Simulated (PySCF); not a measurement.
# TlBr (SMILES [Br][Tl]): levels of theory compared

We compute a comparison of 6 runs (BHLYP/def2-TZVPPD, PBE/def2-TZVPPD, PBE0/def2-TZVPPD, TPSS/def2-TZVPPD, r2SCAN/def2-TZVPPD, wB97X/def2-TZVPPD) of TlBr. Input form: a Python script.

The calculation is run with PySCF 2.14.0.

1 further run of the same task is left out (set aside as unsound or not needed).

### Step 1. The molecule

The species is TlBr (2 atoms), meant as a singlet with charge 0. SMILES: `[Br][Tl]`. Geometry: the measured bond length.

Bond lengths: Br1–Tl2 2.618 Å.

### Step 2. A single-point energy at BHLYP/def2-TZVPPD (core potential) (run 1)

File run.py:

```python
# TlBr
from pyscf import gto, dft

mol = gto.Mole()
mol.atom = 'Br 0.000000 0.000000 0.000000; Tl 0.000000 0.000000 2.618191'
mol.basis = 'def2-tzvppd'
mol.verbose = 3
mol.spin = 0
mol.charge = 0
mol.ecp = {'Tl': 'def2-svp'}
mol.max_memory = 1860
mol.build()

mf = dft.RKS(mol, xc='bhandhlyp')
mf.grids.level = 5
mf.conv_tol = 1e-10
mf.kernel()
if not mf.converged:
    mf = mf.newton().run(mf.mo_coeff, mf.mo_occ)

e_final = mf.e_tot
print(f'total energy: {e_final:.8f} hartree')
```

Command:

```
$ OMP_NUM_THREADS=1 python run.py
```

The program printed:

```text
converged SCF energy = -2746.62765089442
total energy: -2746.62765089 hartree
```

Run time: 26 s. Hardware: 1 thread of Intel Xeon at 2.50GHz (Skylake/Cascade Lake), shared host; peak memory 0.58 GiB.

### Step 3. The energy at PBE/def2-TZVPPD (core potential) (run 2)

File run.py:

```python
from pyscf import gto, dft

molecule = gto.M(
    atom='''
Br     0.000000     0.000000     0.000000
Tl     0.000000     0.000000     4.947664
''',
    charge=0,
    ecp={'Tl': 'def2-svp'},
    unit='bohr',
    max_memory=1860,
    basis='def2-tzvppd',
    verbose=3,
)

mf = dft.RKS(molecule)
mf.xc = 'pbe'
mf.grids.level = 5
mf.conv_tol = 1e-10
mf.kernel()
if not mf.converged:
    mf = mf.newton().run(mf.mo_coeff, mf.mo_occ)

e_final = mf.e_tot
print('E = %.10f Eh' % e_final)
```

Command:

```
$ OMP_NUM_THREADS=1 python run.py
```

The program printed:

```text
converged SCF energy = -2746.40966672481
E = -2746.4096667248 Eh
```

Wall time 24 s (1 thread of Intel Xeon at 2.50GHz (Skylake/Cascade Lake), shared host); peak memory 0.57 GiB.

Run 3 isn't shown in full; the table further down has it.

### Step 4. A single-point energy at TPSS/def2-TZVPPD (core potential) (run 4)

File input.xyz:

```xyz
2

Br     0.000000     0.000000     0.000000
Tl     0.000000     0.000000     2.618191
```

File job.py:

```python
from pyscf import gto, dft

molecule = gto.M(
    atom='input.xyz',
    verbose=4,
    basis='def2-tzvppd',
    ecp={'Tl': 'def2-svp'},
    spin=0,
    charge=0,
    max_memory=1860,
)

myscf = dft.RKS(molecule)
myscf.xc = 'tpss'
myscf.grids.level = 5
myscf.conv_tol = 1e-10
myscf.kernel()
if not myscf.converged:
    myscf = myscf.newton().run(myscf.mo_coeff, myscf.mo_occ)

etot = myscf.e_tot
print(f'total energy: {etot:.8f} hartree')
```

Command:

```
$ OMP_NUM_THREADS=1 python job.py
```

The program printed:

```text
PySCF version 2.14.0

[INPUT] num. atoms = 2
[INPUT] num. electrons = 56
[INPUT] charge = 0
[INPUT] spin (= nelec alpha-beta = 2S) = 0
[INPUT] symmetry False subgroup None
[INPUT] Mole.unit = angstrom
[INPUT] Symbol           X                Y                Z      unit          X                Y                Z       unit  Magmom
[INPUT]  1 Br     0.000000000000   0.000000000000   0.000000000000 AA    0.000000000000   0.000000000000   0.000000000000 Bohr   0.0
[INPUT]  2 Tl     0.000000000000   0.000000000000   2.618191000000 AA    0.000000000000   0.000000000000   4.947663931801 Bohr   0.0

nuclear repulsion = 148.554956466583
number of shells = 37
number of NR pGTOs = 209
number of NR cGTOs = 113
basis = def2-tzvppd
ecp = {'Tl': 'def2-svp'}

[... 35 lines left out ...]
WARN: HOMO 0.00328822219368756 == LUMO 0.00328822219372749
[... 24 lines left out ...]
converged SCF energy = -2746.62132609592
total energy: -2746.62132610 hartree
```

Run time: 35 s. Hardware: 1 thread of Intel Xeon at 2.50GHz (Skylake/Cascade Lake), shared host; peak memory 0.65 GiB.

Run 5 isn't shown in full; the table further down has it.

### Step 5. A single-point energy at wB97X/def2-TZVPPD (core potential) (run 6)

File input.py:

```python
from pyscf import gto, dft

system = gto.Mole()
system.atom = '''
Br     0.000000     0.000000     0.000000
Tl     0.000000     0.000000     4.947664
'''
system.basis = 'def2-tzvppd'
system.spin = 0
system.max_memory = 1860
system.verbose = 3
system.ecp = {'Tl': 'def2-svp'}
system.unit = 'bohr'
system.charge = 0
system.build()

calc0 = dft.RKS(system)
calc0.xc = 'wb97x'
calc0.grids.level = 5
calc0.conv_tol = 1e-10
calc0.kernel()
if not calc0.converged:
    calc0 = calc0.newton().run(calc0.mo_coeff, calc0.mo_occ)

e_tot = calc0.e_tot
print('Final energy', e_tot)
```

Command:

```
$ OMP_NUM_THREADS=1 python input.py
```

The program printed:

```text
converged SCF energy = -2746.81935109706
Final energy -2746.819351097063
```

It took 91 s on 1 thread of Intel Xeon at 2.50GHz (Skylake/Cascade Lake), shared host; peak memory 0.58 GiB.

### Step 6. The series

```
run                                level   energy (Eh)  dipole moment (D)  HOMO energy (eV)  LUMO energy (eV)  wall time
  1   BHLYP/def2-TZVPPD (core potential)  -2746.627651               4.60             -8.14             -1.28       26 s
  2     PBE/def2-TZVPPD (core potential)  -2746.409667               4.17             -6.30             -2.48       24 s
  3    PBE0/def2-TZVPPD (core potential)  -2746.460236               4.44             -7.28             -1.83       25 s
  4    TPSS/def2-TZVPPD (core potential)  -2746.621326               4.30             -6.32             -2.34       35 s
  5  r2SCAN/def2-TZVPPD (core potential)  -2746.824000               4.30             -6.55             -2.21       33 s
  6   wB97X/def2-TZVPPD (core potential)  -2746.819351               4.58             -9.33             -0.18       91 s
```

### Step 7. Summary of results

| quantity | value |
| --- | --- |
| run 6: total energy | -2746.81935 Eh |
| run 6: dipole moment | 4.58 D |
| run 6: HOMO energy | -9.33 eV |
| run 6: LUMO energy | -0.18 eV |
| run 6: HOMO–LUMO gap | 9.15 eV |

What this shows: The dipole moment (its size) runs from 4.17 D (PBE/def2-TZVPPD) to 4.60 D (BHLYP/def2-TZVPPD). The HOMO–LUMO gap runs from 3.82 eV (PBE/def2-TZVPPD) to 9.15 eV (wB97X/def2-TZVPPD). Totals of different functionals can't be ranked against each other. All runs together took 3.9 min, the longest 91 s.
